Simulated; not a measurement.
# Ta3Al2N5: one candidate of a structure search, part 3 of 4

Where does this trial cell of Ta3Al2N5 go when cell and atoms are let free?

DFT PBE, scalar-relativistic, plane waves, PAW. Earlier steps stand in the parts before.

### Step 5. Another rough relaxation

The end of the coarse run is made exact in the group found at a tolerance of 0.06 Å and reduced to its primitive cell.

The input, input.yaml:

```yaml
crystal:
  lattice:
    - [2.9226837205, 0.0, 0.0]
    - [-1.4613418603, 2.5311183492, 0.0]
    - [0.0, 0.0, 13.8401937474]
  atoms:
    - { symbol: Ta, position: [0.3333333333, 0.6666666667, 0.895364977] }
    - { symbol: Ta, position: [0.3333333333, 0.6666666667, 0.104635023] }
    - { symbol: Ta, position: [0.3333333333, 0.6666666667, 0.5] }
    - { symbol: Al, position: [0.3333333333, 0.6666666667, 0.6973214255] }
    - { symbol: Al, position: [0.3333333333, 0.6666666667, 0.3026785745] }
    - { symbol: "N", position: [0.0, 0.0, 0.6052275499] }
    - { symbol: "N", position: [0.0, 0.0, 0.790747685] }
    - { symbol: "N", position: [0.0, 0.0, 0.0] }
    - { symbol: "N", position: [0.0, 0.0, 0.209252315] }
    - { symbol: "N", position: [0.0, 0.0, 0.3947724501] }
basis:
  ecutwfc: 420
kpoints:
  mp_grid: { grid: [6, 6, 2] }
hamiltonian:
  xc: pbe
scf:
  occupations: { method: gaussian, width: 0.1 }
  lower_state_search: "off"
output:
  forces: true
  stress: true
  eigenvalues: true
relax:
  adjacent_minimum: "off"
  f_tol: 0.04
  max_steps: 70
  cell: { stress_tol: 0.4 }
```

Command:

```console
dft run input.yaml --threads 1 --pin off --max-ram 2560MiB --backend cpu --events-out ev --progress --plain --runs-dir out
```

The log of the run:

```text
Warning: RAYON_NUM_THREADS=1 ignored (pool sized by the plan → 1); use --threads N
Engine: dft, x86_64-unknown-linux-gnu
Pseudopotentials: kind: paw
Pseudopotential: Ta, paw, valence charge 13, recommended cutoff 420 eV (normal), Ta.paw
Pseudopotential: Al, paw, valence charge 3, recommended cutoff 420 eV (normal), Al.paw
Pseudopotential: N, paw, valence charge 5, recommended cutoff 420 eV (normal), N.paw
Functional definition: PBE
  parameter kappa = 0.804
  parameter beta = 0.06672455060314922
  exchange = pbe_x(kappa = kappa, mu = beta*pi^2/3)
  correlation = pbe_c(beta = beta)
Crystal: 10 atoms, lattice volume = 102.385 Å³
Basis set: ecut = 420 eV, 2015 PW (Γ), exchange–correlation on 40×40×192 points (8 copies of the dense FFT grid, shifted against one another)
Bands: 45, of which v1, the nominal top of the filled ones, is band 35 counted from 1 (34 counted from 0)
Symmetry: 12 space group operations
Space group: P-6m2 (ITA 187), of the structure as read, at distance tolerance 4.7e-5 Å
k-points: 14 of 72 (time reversal used)
Non-local potential: Ta, projectors of the file, l = 0: 3, l = 1: 2, l = 2: 2, l = 3: 1
Non-local potential: Al, projectors of the file, l = 0: 2, l = 1: 2, l = 2: 1
Non-local potential: N, projectors of the file, l = 0: 2, l = 1: 2, l = 2: 1
PAW form: soft (Blöchl's): semilocal exchange-correlation on the pseudo side does not see the compensation charge
PAW one-centre angular grid: Ta, 590 points (default); XC on 64 Gauss nodes
PAW one-centre angular grid: Al, 110 points (default); XC on 64 Gauss nodes
PAW one-centre angular grid: N, 110 points (default); XC on 64 Gauss nodes
Initial density: superposition of atomic densities (neutral atoms: chi_scale 0, normalization atom), corrected by the library's trained network
Initial wavefunctions: pseudopotential atomic-orbital guess
Functional: x = pbe(κ = 0.804, μ = 0.2195149727645171), c = pbe(β = 0.06672455060314922)
SCF iter   1: F=—  HF=-32800.686973 eV  |F-HF|=—  |Δ(HF+E_count)|=         —  Δρ=9.23e-3  dr2=1.61e-1  ethr=1.77e-3  ⟨swp⟩=5.7  Hψ=2623  notcnv=0  defer=1
preconditioner: auto → Resta (q_TF=auto, 2.561 Å⁻¹)  ε∞=6.7  [insulator: Δε(μ)=0.333 eV  Ē_g=10.434 eV  σ=0.100 eV  W_gap=0.67  n_scr=28 (ndim 8)  ℏωp=24.9 eV  f_vac=0.000  D(μ)=0.86/eV (n_scr^D=4)  ε∞_Penn≈6.7]
SCF iter   2: F=—  HF=-32800.669475 eV  |F-HF|=—  |Δ(HF+E_count)|=   1.75e-2  Δρ=4.81e-3  dr2=4.20e-2  ethr=2.30e-4  ⟨swp⟩=1.0  Hψ=742  notcnv=0  defer=1
SCF iter   3: F=—  HF=-32800.664224 eV  |F-HF|=—  |Δ(HF+E_count)|=   5.25e-3  Δρ=8.34e-4  dr2=9.89e-4  ethr=6.00e-5  ⟨swp⟩=2.0  Hψ=800  notcnv=0  defer=1
SCF iter   4: F=—  HF=-32800.664170 eV  |F-HF|=—  |Δ(HF+E_count)|=   5.38e-5  Δρ=2.42e-4  dr2=4.83e-5  ethr=1.41e-6  ⟨swp⟩=2.0  Hψ=865  notcnv=0  defer=1
SCF iter   5: F=—  HF=-32800.664306 eV  |F-HF|=—  |Δ(HF+E_count)|=   1.36e-4  Δρ=5.23e-5  dr2=2.32e-6  ethr=6.91e-8  ⟨swp⟩=2.5  Hψ=1000  notcnv=0  defer=27
SCF iter   6: F=—  HF=-32800.664306 eV  |F-HF|=—  |Δ(HF+E_count)|=   1.49e-7  Δρ=1.24e-5  dr2=1.37e-7  ethr=3.31e-9  ⟨swp⟩=2.0  Hψ=876  notcnv=0  defer=27
SCF iter   7: F=-32800.664306 eV  HF=-32800.664306 eV  |F-HF|=1.53e-9  |Δ(HF+E_count)|=   2.19e-8  Δρ=2.05e-6  dr2=5.56e-9  ethr=1.43e-10  ⟨swp⟩=10.0  Hψ=2637  notcnv=0
SCF 1 converged in 7 iterations: F = -32800.664306 eV  dr2 = 5.56e-9
relax step   1: F+E_penalty+E_count = -32800.66430610 eV  Δ(F+E_penalty+E_count) = +0.000e0 eV  max|allowed force component| = 2.067e-2 eV/Å  Δτ_max = 0.0000 Å  P = -0.084 GPa  Ω = 102.385 Å³  (7 SCF iters, dr2 threshold 1.00e-7 eV, accepted)
Initial density: handed on by an earlier stage of this run
Initial wavefunctions: pseudopotential atomic-orbital guess (no wavefunctions were taken with the density)
iter 1 solved again at ethr=4.39e-8 eV; its pass at ethr=3.10e-3 eV (dr2=3.07e-5 eV) is discarded
SCF iter   1: F=—  HF=-32800.664179 eV  |F-HF|=—  |Δ(HF+E_count)|=         —  Δρ=2.89e-6  dr2=1.08e-8  ethr=4.39e-8  ⟨swp⟩=3.5  Hψ=4283  notcnv=0
preconditioner: auto → Resta (q_TF=auto, 2.561 Å⁻¹)  ε∞=6.7  [insulator: Δε(μ)=0.293 eV  Ē_g=10.451 eV  σ=0.100 eV  W_gap=0.67  n_scr=28 (ndim 8)  ℏωp=24.9 eV  f_vac=0.000  D(μ)=0.86/eV (n_scr^D=4)  ε∞_Penn≈6.7]
SCF iter   2: F=—  HF=-32800.664306 eV  |F-HF|=—  |Δ(HF+E_count)|=   1.27e-4  Δρ=1.52e-6  dr2=2.25e-9  ethr=9.14e-12  ⟨swp⟩=5.4  Hψ=3126  notcnv=0
iter 3 did not close the SCF: its close was put off for the readings that it lacked (scf_convergence_deferred on its scf_iter line)
SCF iter   3: F=-32800.664306 eV  HF=-32800.664306 eV  |F-HF|=2.18e-11  |Δ(HF+E_count)|=  2.69e-10  Δρ=8.73e-7  dr2=8.68e-10  ethr=3.22e-12  ⟨swp⟩=1.0  Hψ=630  notcnv=0
iter 4 did not close the SCF: its close was put off for the readings that it lacked (scf_convergence_deferred on its scf_iter line)
SCF iter   4: F=-32800.664306 eV  HF=-32800.664306 eV  |F-HF|=1.46e-11  |Δ(HF+E_count)|=  1.09e-10  Δρ=1.56e-7  dr2=2.46e-11  ethr=1.24e-12  ⟨swp⟩=2.5  Hψ=936  notcnv=0
iter 5 did not close the SCF: its close was put off for the readings that it lacked (scf_convergence_deferred on its scf_iter line)
SCF iter   5: F=-32800.664306 eV  HF=-32800.664306 eV  |F-HF|=7.28e-12  |Δ(HF+E_count)|=  7.28e-12  Δρ=9.64e-8  dr2=8.17e-12  ethr=1.00e-12  ⟨swp⟩=1.0  Hψ=630  notcnv=0
iter 6 did not close the SCF: its close was put off for the readings that it lacked (scf_convergence_deferred on its scf_iter line)
SCF iter   6: F=-32800.664306 eV  HF=-32800.664306 eV  |F-HF|=0.00e0  |Δ(HF+E_count)|=  7.28e-12  Δρ=2.96e-8  dr2=8.35e-13  ethr=1.00e-12  ⟨swp⟩=1.0  Hψ=630  notcnv=0
SCF iter   7: F=-32800.664306 eV  HF=-32800.664306 eV  |F-HF|=7.28e-12  |Δ(HF+E_count)|=    0.00e0  Δρ=1.22e-8  dr2=1.31e-13  ethr=1.00e-12  ⟨swp⟩=1.0  Hψ=1316  notcnv=0
SCF 2 converged in 7 iterations: F = -32800.664306 eV  dr2 = 1.31e-13
relax step   2: F+E_penalty+E_count = -32800.66430610 eV  Δ(F+E_penalty+E_count) = -1.404e-9 eV  max|allowed force component| = 2.069e-2 eV/Å  Δτ_max = 0.0000 Å  P = -0.084 GPa  Ω = 102.385 Å³  stress off target by 1.29e-1 GPa  SCF on the basis re-selected at this cell (its energy is not comparable with the rows above)  (7 SCF iters)
basis re-selected at this cell: Δ(F+E_penalty+E_count) = -1.404e-9 eV, ΔP = -0.000 GPa vs the last step (what re-selecting the basis moved, of the pressure what is left beyond the Pulay correction that the steps carried, after the strain that the cell walked since its last selection, with what the two solves' SCF thresholds leave and, on support functions, any second-order correction that the steps lacked; it is no measure of the basis error at this ecutwfc). This SCF's stress stands 1.29e-1 GPa from its target on what of the cell is left free (relax.cell.stress_tol is 4.00e-1 GPa) and its largest allowed force component is 2.07e-2 eV/Å (relax.f_tol is 4.00e-2 eV/Å): within both
SCF converged after 7 iterations
Free energy (F): -32800.664306 eV
Harris-Foulkes:  -32800.664306 eV  (|F-HF|=7.28e-12)
Internal energy: -32800.660016 eV  (E = F + TS)
E sigma→0 (E₀):  -32800.662161 eV
Entropy (-TS):   -0.004290 eV (-0.429 meV/atom)
Fermi energy:    17.321636 eV
--- Per-component energies (eV) ---
  E_band       = -179.420030
  E_kinetic    = 1815.042825
  E_local      = -3568.888902  (includes V_loc(G=0)·N_el)
  E_nonlocal   = 287.926556
  E_hartree    = 1396.319727
  E_xc         = -1043.486976
  E_vxc        = -1063.320213  (∫ρ·V_xc dr)
  E_paw        = -26761.232253  (= ΣΔE_a)
  E_vpaw       = -442.820556  (= ΣTr[D̂ρ^β])
  E_aug_tail   = 0.000811  (compensation charges beyond the density's cutoff)
  E_ewald      = -4926.341803
  E_smearing   = -0.004290  (= −TS)
  E_closure    = -0.000000  (closes the sum)
  Σ components = -32800.664306   (vs F -32800.664306, Δ=0.00e0)
--- Forces (eV/Å), atoms counted from 1 ---
  atom   1  Ta    -0.00000000    -0.00000000    -0.02069036
  atom   2  Ta     0.00000000    -0.00000000     0.02069036
  atom   3  Ta     0.00000000     0.00000000     0.00000000
  atom   4  Al    -0.00000000     0.00000000     0.01477550
  atom   5  Al    -0.00000000     0.00000000    -0.01477550
  atom   6  N      0.00000000    -0.00000000    -0.01667526
  atom   7  N      0.00000000     0.00000000    -0.00484033
  atom   8  N     -0.00000000     0.00000000     0.00000000
  atom   9  N      0.00000000     0.00000000     0.00484033
  atom  10  N      0.00000000    -0.00000000     0.01667526
  max |Σ_I F_I| component: 6.01e-17 eV/Å
--- Stress (GPa, compression-positive) ---
       -0.129039       0.000000       0.000000
        0.000000      -0.129039       0.000000
        0.000000       0.000000       0.004843
  P = ⅓ Tr σ = -0.0844 GPa (-0.844 kbar)
--- Band table (eV; the first three rows and the last of 14) ---
  k-point 0: bands = ["-51.3355", "-51.3115", "-51.2884", "-18.4158", "-18.1695", "-17.9675", "-17.3829", "-17.3829", "-17.3444", "-17.3444", "-17.3196", "-17.3196", "-1.0854", "-0.4827", "-0.1477", "1.2071", "1.3428", "7.8674", "8.0031", "10.7316", "11.1224", "12.8567", "12.8567", "13.4161", "13.4161", "13.6552", "13.6552", "13.9691", "13.9691", "14.2156", "14.2156", "14.3742", "14.4200", "16.8576", "17.8231", "17.8231", "17.9028", "18.8172", "18.9262", "18.9262", "19.4886", "19.4886", "19.8776", "20.1804", "20.6608"]
  k-point 1: bands = ["-51.3355", "-51.3115", "-51.2884", "-18.4158", "-18.1695", "-17.9674", "-17.3829", "-17.3829", "-17.3444", "-17.3444", "-17.3196", "-17.3196", "-0.9615", "-0.8158", "0.4742", "0.4975", "1.6516", "7.3842", "9.2165", "9.2962", "12.5368", "12.8590", "12.8590", "12.8699", "13.3830", "13.3830", "13.7841", "13.7841", "13.8401", "13.8401", "14.2480", "14.2480", "15.6053", "16.3056", "17.8088", "17.8088", "18.0475", "19.0189", "19.0189", "19.0844", "19.2608", "19.3808", "19.3808", "20.7261", "20.7261"]
  k-point 2: bands = ["-51.3154", "-51.2916", "-51.2685", "-18.3553", "-18.1162", "-17.9221", "-17.6634", "-17.6110", "-17.5924", "-17.4438", "-17.4030", "-17.3792", "-0.6038", "-0.1371", "0.3245", "1.4117", "1.4287", "8.3368", "8.5716", "10.7932", "11.1177", "11.5892", "12.0335", "12.4428", "12.8826", "12.9179", "13.0535", "13.3622", "13.3801", "13.8394", "13.8447", "14.3720", "14.7423", "16.2099", "16.2214", "17.7519", "18.3686", "18.7828", "19.2863", "19.4787", "19.7363", "19.7976", "20.4289", "20.7226", "21.0137"]
  k-point 13: bands = ["-51.2443", "-51.2216", "-51.1982", "-18.1710", "-18.1364", "-18.0926", "-18.0828", "-18.0765", "-18.0150", "-18.0002", "-17.9255", "-17.7573", "1.2927", "1.5052", "1.6716", "2.3398", "2.4693", "8.9994", "9.1441", "9.3310", "9.6535", "9.7358", "10.2955", "10.6078", "10.6918", "11.0632", "11.1128", "11.1765", "11.2488", "12.3745", "13.1433", "13.5092", "16.6034", "16.6786", "16.7582", "18.4354", "18.6192", "19.3684", "20.0572", "20.5943", "20.8725", "21.4679", "21.6900", "21.8428", "22.2575"]
--- Relaxed structure (1 steps of the walk, 1 accepted, 1 SCFs on fresh bases) ---
  F+E_penalty+E_count = -32800.66430610 eV   max|allowed force component| = 2.069e-2 eV/Å   (the final SCF, on the basis selected at the relaxed cell)
  cell:  # Å, volume = 102.3850 Å³
    - [2.922683720511421, 2.8867431623146152e-11, 0.0]
    - [-1.4613418602807107, 2.531118349175675, 0.0]
    - [0.0, 0.0, 13.8401937474]
  atoms:
    - { symbol: Ta, position: [0.33333333333333326, 0.6666666666666667, 0.895364977] }
    - { symbol: Ta, position: [0.33333333333333326, 0.6666666666666667, 0.10463502300000001] }
    - { symbol: Ta, position: [0.33333333333333326, 0.6666666666666667, 0.5] }
    - { symbol: Al, position: [0.33333333333333326, 0.6666666666666667, 0.6973214255000001] }
    - { symbol: Al, position: [0.33333333333333326, 0.6666666666666667, 0.3026785745] }
    - { symbol: N, position: [0.0, -3.700743415524895e-17, 0.6052275499] }
    - { symbol: N, position: [0.0, -3.700743415524895e-17, 0.790747685] }
    - { symbol: N, position: [0.0, -3.700743415524895e-17, 0.0] }
    - { symbol: N, position: [0.0, -3.700743415524895e-17, 0.20925231500000002] }
    - { symbol: N, position: [0.0, -3.700743415524895e-17, 0.39477245010000006] }
```

Wall time 28 s (1 thread of Intel Xeon at 2.50GHz (Skylake/Cascade Lake), shared host); peak memory 0.38 GiB.

Relaxation path:

| step | E - E(step 1) (eV/cell) | largest force component (eV/Å) | pressure (GPa) | volume (Å³) |
| --- | --- | --- | --- | --- |
| 1 | 0.0000 | 0.0207 | -0.08 | 102.39 |
| 2 | 0.0000 | 0.0207 | -0.08 | 102.39 |

Step 1 is the start. Step 2 repeats the geometry before it on a plane-wave basis chosen anew for that cell, so its energy need not be comparable with the rows above.

|  | before | after | change |
| --- | --- | --- | --- |
| a (Å) | 2.923 | 2.923 | 0.0 % |
| b (Å) | 2.923 | 2.923 | 0.0 % |
| c (Å) | 13.840 | 13.840 | 0.0 % |
| volume (Å³/atom) | 10.24 | 10.24 | 0.0 % |
| shortest distance (Å) | 2.115 | 2.115 | 0.0 % |
| space group (0.01 Å) | P-6m2 | P-6m2 | same |

The run keeps the 12 symmetry operations of the start, so it could not have lowered the symmetry.

### Step 6. Spin check on a coarse mesh

Changes to input.yaml since step 5:

```diff
@@ -6,5 +6,5 @@
   atoms:
-    - { symbol: Ta, position: [0.3333333333, 0.6666666667, 0.895364977] }
-    - { symbol: Ta, position: [0.3333333333, 0.6666666667, 0.104635023] }
-    - { symbol: Ta, position: [0.3333333333, 0.6666666667, 0.5] }
+    - { symbol: Ta, position: [0.3333333333, 0.6666666667, 0.895364977], spin: 1.0 }
+    - { symbol: Ta, position: [0.3333333333, 0.6666666667, 0.104635023], spin: 1.0 }
+    - { symbol: Ta, position: [0.3333333333, 0.6666666667, 0.5], spin: 1.0 }
     - { symbol: Al, position: [0.3333333333, 0.6666666667, 0.6973214255] }
@@ -29,6 +29,4 @@
   eigenvalues: true
-relax:
-  adjacent_minimum: "off"
-  f_tol: 0.04
-  max_steps: 70
-  cell: { stress_tol: 0.4 }
+  populations: true
+magnetization:
+  spin_polarized: true
```

Command:

```console
dft run input.yaml --threads 1 --pin off --max-ram 2560MiB --backend cpu --events-out ev --progress --plain --runs-dir out
```

The log of the run, cut to the lines that bear on the results:

```text
[...]
SCF converged after 15 iterations
Magnetization: 0.0000 μB (35.0000 up, 35.0000 down)
Absolute magnetization: 0.0000 μB (∫|ρ↑−ρ↓|, with the PAW one-centre terms)
Spin contamination: 0.0000 ħ² per cell (⟨S²⟩ above its minimum at these occupations)
[...]
Free energy (F): -32800.664306 eV
[...]
E sigma→0 (E₀):  -32800.662161 eV
Entropy (-TS):   -0.004290 eV (-0.429 meV/atom)
Fermi energy:    17.321635 eV
[...]
--- Löwdin populations: 10 sites ---
  site symbol       q [e]    m [muB]
     0     Ta     12.1986     0.0000
     1     Ta     12.1986     0.0000
     2     Ta     12.1798     0.0000
     3     Al      2.0774     0.0000
     4     Al      2.0774     0.0000
     5      N      5.7923    -0.0000
     6      N      5.7942    -0.0000
     7      N      5.6689     0.0000
     8      N      5.7942    -0.0000
     9      N      5.7923    -0.0000
  spilling = 0.006088 (of n_electrons = 70.000000)
```

It took 41 s on 1 thread of Intel Xeon at 2.50GHz (Skylake/Cascade Lake), shared host; peak memory 0.41 GiB.

Per atom:

| atom | Löwdin electrons |
| --- | --- |
| Ta1 | 12.20 |
| Ta2 | 12.20 |
| Ta3 | 12.18 |
| Al4 | 2.08 |
| Al5 | 2.08 |
| N6 | 5.79 |
| N7 | 5.79 |
| N8 | 5.67 |
| N9 | 5.79 |
| N10 | 5.79 |

The Löwdin counts miss 0.43 of the 70 electrons, which the atomic orbitals do not span, so they are no charges.

The same cell is solved with trial moments on Ta. The largest site moment that stays is 0.00 μB and the cell's total 0.00 μB. The workflow keeps spin only above 0.25 μB on a site, so the next run goes without spin.

(Part 3 of 4 ends here.)
